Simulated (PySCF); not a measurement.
# C₄H₅FN₂: runs on many settings, part 2 of 2

PySCF 2.14.0. Atoms count from 0. Earlier steps stand in the parts before.

## (5) Nuclear shieldings: OPBE/pcSseg-1 in water

What the job is given:

```
{"job": {"kind": "nmr", "xc": "OPBE", "basis": "pcSseg-1", "solvent": "water", "pop": true}, "charge": 0, "multiplicity": 1}
C     -1.639414    -0.278681     0.174725
N     -0.242988     0.012383     0.003945
C      0.818447    -0.823071     0.250756
C      1.942205    -0.116396    -0.053010
N      1.612102     1.135655    -0.481732
C      0.319201     1.163184    -0.430619
F     -0.452179     2.189479    -0.761280
H     -1.926213    -1.132733    -0.441434
H     -1.852977    -0.508787     1.220398
H     -2.221333     0.590497    -0.127008
H      0.675773    -1.818680     0.615034
H      2.968575    -0.413536     0.004198
```

Method: GIAO OPBE/pcSseg-1 NMR shielding, non-relativistic, IEF-PCM water.

Log:

```text
coarse grid: 10656 points
cycle   1  E = -364.4740504409  dE =  1.182e+00  |g| = 6.220e-01  |ddm| = 3.239e+00
cycle   2  E = -364.2685167695  dE =  2.055e-01  |g| = 1.172e+00  |ddm| = 1.238e+00
cycle   3  E = -364.5476031015  dE = -2.791e-01  |g| = 1.839e-01  |ddm| = 8.700e-01
cycle   4  E = -364.5544442773  dE = -6.841e-03  |g| = 6.444e-02  |ddm| = 1.759e-01
cycle   5  E = -364.5551475139  dE = -7.032e-04  |g| = 2.866e-02  |ddm| = 6.689e-02
cycle   6  E = -364.5553376286  dE = -1.901e-04  |g| = 5.831e-03  |ddm| = 2.633e-02
cycle   7  E = -364.5553434660  dE = -5.837e-06  |g| = 2.803e-03  |ddm| = 6.207e-03
final grid: 105280 points
cycle   8  E = -364.5790582440  dE = -1.497e-04  |g| = 1.899e-02  |ddm| = 5.133e-02
cycle   9  E = -364.5789476996  dE =  1.105e-04  |g| = 3.231e-02  |ddm| = 2.983e-02
cycle  10  E = -364.5791100317  dE = -1.623e-04  |g| = 3.266e-03  |ddm| = 2.055e-02
cycle  11  E = -364.5791124732  dE = -2.442e-06  |g| = 7.227e-04  |ddm| = 2.837e-03
cycle  12  E = -364.5791125531  dE = -7.988e-08  |g| = 3.622e-04  |ddm| = 7.290e-04
cycle  13  E = -364.5791125814  dE = -2.827e-08  |g| = 1.051e-04  |ddm| = 3.211e-04
cycle  14  E = -364.5791125837  dE = -2.393e-09  |g| = 1.848e-05  |ddm| = 8.519e-05
cycle  15  E = -364.5791125838  dE = -6.480e-11  |g| = 5.172e-06  |ddm| = 1.568e-05
converged SCF energy = -364.5791125838

GIAO shielding tensors (ppm)
atom      isotropic    diamagn.    paramagn.     s11        s22        s33       span
  0 C      156.532     244.876     -88.344    133.259    147.090    189.245     55.986
  1 N      103.125     333.116    -229.992     32.700    104.999    171.675    138.975
  2 C       71.907     249.728    -177.820      2.824     80.639    132.259    129.435
  3 C       69.025     255.446    -186.421     -2.992     69.052    141.016    144.008
  4 N       39.104     335.113    -296.010   -128.293     13.171    232.433    360.725
  5 C       38.473     251.071    -212.598    -14.884     52.962     77.340     92.224
  6 F      292.579     471.778    -179.199    178.188    332.211    367.337    189.149
  7 H       27.923      28.214      -0.291     23.237     25.786     34.745     11.508
  8 H       27.929      28.196      -0.268     23.289     25.707     34.790     11.501
  9 H       27.725      28.726      -1.000     22.578     28.052     32.546      9.968
 10 H       24.703      31.814      -7.111     21.783     25.784     26.542      4.759
 11 H       24.822      31.216      -6.394     22.030     25.067     27.370      5.340
```

It took 13 s on 1 thread of Intel Xeon Platinum 8488C, shared host.

In short: δ C5 150.0, C3 119.4, C2 116.5, C0 31.9, H10 6.94, H11 6.82 ppm.

## (6) J couplings: mPW1PW91/cc-pVDZ

Settings changed since step 5:

```diff
@@ -1,2 +1,2 @@
-{"job": {"kind": "nmr", "xc": "OPBE", "basis": "pcSseg-1", "solvent": "water", "pop": true}, "charge": 0, "multiplicity": 1}
+{"job": {"kind": "j", "xc": "mPW1PW91", "basis": "cc-pVDZ", "grid": 4}, "charge": 0, "multiplicity": 1}
 C     -1.639414    -0.278681     0.174725
```

Method: mPW1PW91/cc-pVDZ indirect spin-spin coupling, non-relativistic, gas phase.

Log:

```text
coarse grid: 10656 points
cycle   1  E = -364.6086752561  dE =  1.472e+00  |g| = 6.148e-01  |ddm| = 6.655e+00
cycle   2  E = -364.4797379366  dE =  1.289e-01  |g| = 1.006e+00  |ddm| = 2.085e+00
cycle   3  E = -364.6860225282  dE = -2.063e-01  |g| = 1.265e-01  |ddm| = 1.332e+00
cycle   4  E = -364.6888390463  dE = -2.817e-03  |g| = 5.762e-02  |ddm| = 2.244e-01
cycle   5  E = -364.6895147806  dE = -6.757e-04  |g| = 1.451e-02  |ddm| = 8.502e-02
cycle   6  E = -364.6895658230  dE = -5.104e-05  |g| = 3.875e-03  |ddm| = 2.760e-02
cycle   7  E = -364.6895688306  dE = -3.008e-06  |g| = 1.214e-03  |ddm| = 6.458e-03
final grid: 277560 points
cycle   8  E = -364.7017142865  dE = -3.015e-05  |g| = 4.757e-03  |ddm| = 4.562e-02
cycle   9  E = -364.7017125858  dE =  1.701e-06  |g| = 5.766e-03  |ddm| = 1.709e-02
cycle  10  E = -364.7017199986  dE = -7.413e-06  |g| = 8.768e-04  |ddm| = 8.660e-03
cycle  11  E = -364.7017201469  dE = -1.483e-07  |g| = 1.382e-04  |ddm| = 1.373e-03
cycle  12  E = -364.7017201504  dE = -3.471e-09  |g| = 4.051e-05  |ddm| = 2.297e-04
cycle  13  E = -364.7017201507  dE = -3.375e-10  |g| = 1.896e-05  |ddm| = 8.770e-05
converged SCF energy = -364.7017201507

Indirect spin-spin couplings (Hz)
  i      j    bonds     total        FC       PSO       DSO        SD
  0 C    1 N    1    -19.255   -18.533    -0.062    -0.120    -0.540
  0 C    2 C    2      2.303     2.577    -0.233    -0.041         -
  0 C    3 C    3      3.907     3.993     0.019    -0.105         -
  0 C    4 N    3      0.289     0.216     0.054     0.048    -0.029
  0 C    5 C    2      0.290     0.498    -0.196    -0.012         -
  0 C    6 F    3     -0.014     0.875    -0.726    -0.006    -0.156
  0 C    7 H    1    138.672   137.536     0.372     0.764         -
  0 C    8 H    1    138.762   137.627     0.371     0.764         -
  0 C    9 H    1    136.670   135.540     0.317     0.812         -
  0 C   10 H    3      1.248     1.268     0.021    -0.042         -
  0 C   11 H    4      0.475     0.639     0.263    -0.427         -
  1 N    2 C    1    -24.661   -27.013     2.489    -0.136     0.000
  1 N    3 C    2     -4.011    -3.642     0.040    -0.012    -0.397
  1 N    4 N    2     -1.413    -1.089    -0.393    -0.002     0.071
  1 N    5 C    1    -28.268   -30.743     3.072    -0.176    -0.420
  1 N    6 F    2     -7.613   -16.736    10.305     0.011    -1.193
  1 N    7 H    2      1.051     1.174    -0.102    -0.011    -0.010
  1 N    8 H    2      1.066     1.187    -0.101    -0.011    -0.008
  1 N    9 H    2      1.310     1.483    -0.127    -0.028    -0.019
  1 N   10 H    2     -3.556    -3.980     0.346     0.083    -0.006
  1 N   11 H    3     -1.382    -1.504    -0.081     0.226    -0.022
  2 C    3 C    1     86.357    93.176    -7.096     0.278         -
  2 C    4 N    2      0.916     0.306     0.407     0.009     0.194
  2 C    5 C    2      7.418     6.847     0.518     0.053         -
  2 C    6 F    3     -4.313    -0.817    -5.149    -0.461     2.115
  2 C    7 H    3      0.588     0.696    -0.067    -0.041         -
  2 C    8 H    3      0.501     0.610    -0.058    -0.051         -
  2 C    9 H    3      4.990     5.247     0.254    -0.511         -
  2 C   10 H    1    166.306   165.255    -0.040     1.091         -
  2 C   11 H    2     10.727    11.991    -0.828    -0.437         -
  3 C    4 N    1     -8.047   -11.110     3.441    -0.108    -0.268
  3 C    5 C    2     -3.179    -3.697     0.472     0.047         -
  3 C    6 F    3      8.727    14.605    -3.746    -0.471    -1.661
  3 C   10 H    2      2.784     4.125    -0.880    -0.461         -
  3 C   11 H    1    173.931   173.107    -0.211     1.035         -
  4 N    5 C    1    -17.120   -20.596     4.698    -0.143    -1.078
  4 N    6 F    2    -28.376   -36.098     9.877     0.084    -2.239
  4 N   10 H    3     -0.193    -0.505     0.039     0.256     0.017
  4 N   11 H    2     -8.421    -9.087     0.558     0.124    -0.015
  5 C    6 F    1   -172.368  -165.084    -9.234     1.268     0.681
  5 C    7 H    3      2.550     2.677     0.163    -0.290         -
  5 C    8 H    3      2.398     2.522     0.155    -0.279         -
  5 C    9 H    3      2.777     2.947    -0.357     0.187         -
  5 C   10 H    3      6.463     6.555     0.451    -0.543         -
  5 C   11 H    3     11.505    11.641     0.437    -0.573         -
  6 F    9 H    4     -0.570    -0.841    -0.907     1.384    -0.205
  6 F   10 H    4     -2.604    -0.647    -0.325    -1.835     0.203
  6 F   11 H    4     -0.764     0.705     0.269    -1.811     0.073
  7 H    8 H    2    -11.431   -10.923     1.987    -2.495         -
  7 H    9 H    2    -12.858   -12.370     1.898    -2.386         -
  7 H   11 H    5     -0.767    -0.346     0.857    -1.278         -
  8 H    9 H    2    -12.776   -12.286     1.901    -2.390         -
  8 H   11 H    5     -0.784    -0.362     0.859    -1.281         -
  9 H   10 H    4     -0.760    -0.210     1.262    -1.812         -
 10 H   11 H    3      0.767     1.296     0.720    -1.248         -
```

It took 24 s on 1 thread of Intel Xeon Platinum 8488C, shared host.

The basis is not made for couplings: without tight functions at the nuclei these values are rough.

Couplings of 1 Hz or more over one to four bonds, nine at most for each number, with means over like pairs (isotopes 13C, 19F, 1H, 15N):

```tsv
pair	bonds	J (Hz)	Fermi contact (Hz)	dihedral (°)
C3–H11	1	173.9	173.1	–
C5–F6	1	-172.4	-165.1	–
C2–H10	1	166.3	165.3	–
C0–H7	1	138.0	136.9	–
C2–C3	1	86.4	93.2	–
N1–C5	1	-28.3	-30.7	–
N1–C2	1	-24.7	-27.0	–
C0–N1	1	-19.3	-18.5	–
N4–C5	1	-17.1	-20.6	–
N4–F6	2	-28.4	-36.1	–
H7–H8	2	-12.4	-11.9	–
C2–H11	2	10.7	12.0	–
N4–H11	2	-8.4	-9.1	–
N1–F6	2	-7.6	-16.7	–
C2–C5	2	7.4	6.8	–
N1–C3	2	-4.0	-3.6	–
N1–H10	2	-3.6	-4.0	–
C3–C5	2	-3.2	-3.7	–
C5–H11	3	11.5	11.6	-180
C3–F6	3	8.7	14.6	-180
C5–H10	3	6.5	6.6	180
C2–F6	3	-4.3	-0.8	180
C0–C3	3	3.9	4.0	-180
C5–H7	3	2.6	2.7	–
C2–H7	3	2.0	2.2	–
N1–H11	3	-1.4	-1.5	-180
C0–H10	3	1.2	1.3	0
F6–H10	4	-2.6	-0.6	–
```

Means hide unlike values in this fixed geometry: C2–H7 from 0.5 to 5.0 Hz. They hold only if the pairs exchange fast.

The spin-dipole term was solved for some atoms only; pairs without it lack that part.

Quadrupole couplings from the field gradients of the same density:

```tsv
atom	isotope	eQq/h (MHz)	η
N4	14N	-3.708	0.25
N1	14N	-3.360	0.21
```

Joined with the shifts from before (wB97X-D/pcSseg-1, unscaled), the couplings predict the line list below for 400 MHz.

¹H NMR δ 6.98 (s, 1H), 6.54 (d, J = 2.6 Hz, 1H), 3.60 (s, 3H).

## (7) Side by side: NMR shifts

Shifts (ppm), means over like atoms, with basis size and wall time:

```tsv
run	C5	C3	C2	C0	H11	H10	H7	functions	time
wB97X-D/pcSseg-1	159.1	131.5	120.1	31.1	6.98	6.54	3.60	144	18 s
OPBE/pcSseg-1 in water	150.0	119.4	116.5	31.9	6.82	6.94	3.79	144	13 s
```

## (8) Outcome

What follows sums up all 2 parts.

```
                                                                 quantity                                            value
                                          lowest singlet (BP86/def2-SVPD)                      5.62 eV (221 nm), f = 0.006
                                                           lowest triplet                                          4.51 eV
                                ¹³C shifts against TMS (wB97X-D/pcSseg-1)                    159.1, 131.5, 120.1, 31.1 ppm
¹H shifts against TMS (wB97X-D/pcSseg-1, means over atoms taken as alike)                             6.98, 6.54, 3.60 ppm
                                ¹⁵N shifts against NH3 (wB97X-D/pcSseg-1)                                 257.2, 156.2 ppm
                              ¹⁹F shifts against CFCl3 (wB97X-D/pcSseg-1)                                       -124.7 ppm
                         largest coupling of the table (mPW1PW91/cc-pVDZ)                         ¹J(C,H) C3–H11, 173.9 Hz
                                                 range of the shift of C3                               119.4 to 131.5 ppm
                                            property runs in this session  5, of which 1 failed and 0 gave unsound results
```

Single values in the summary come from the first sound run of each kind (BP86/def2-SVPD; wB97X-D/pcSseg-1; mPW1PW91/cc-pVDZ), which need not be the best level. The lowest singlet, at 5.62 eV, is HOMO→LUMO+1 1.00 and is weak. The lowest triplet lies 1.11 eV below the lowest singlet. At wB97X-D/pcSseg-1: Shielding is most anisotropic at N4 (span 422 ppm, paramagnetic term -326 ppm). NICS(1)zz of -26 ppm above the planar ring from N1 marks a diatropic (aromatic) ring current. Of the pairs tabulated at mPW1PW91/cc-pVDZ, C3–H11 couples most strongly (173.9 Hz; Fermi contact 173.1 Hz). Among the atoms with a shift in every run: Across the 2 runs the shift of C3 moves most, between 119.4 (OPBE/pcSseg-1 in water) and 131.5 ppm (wB97X-D/pcSseg-1). Each shift counts from a reference computed in the same medium, and that reference moves with the solvent too, so shifts and shieldings show the solvent's effect differently. Couplings from bases without tight functions are rough.
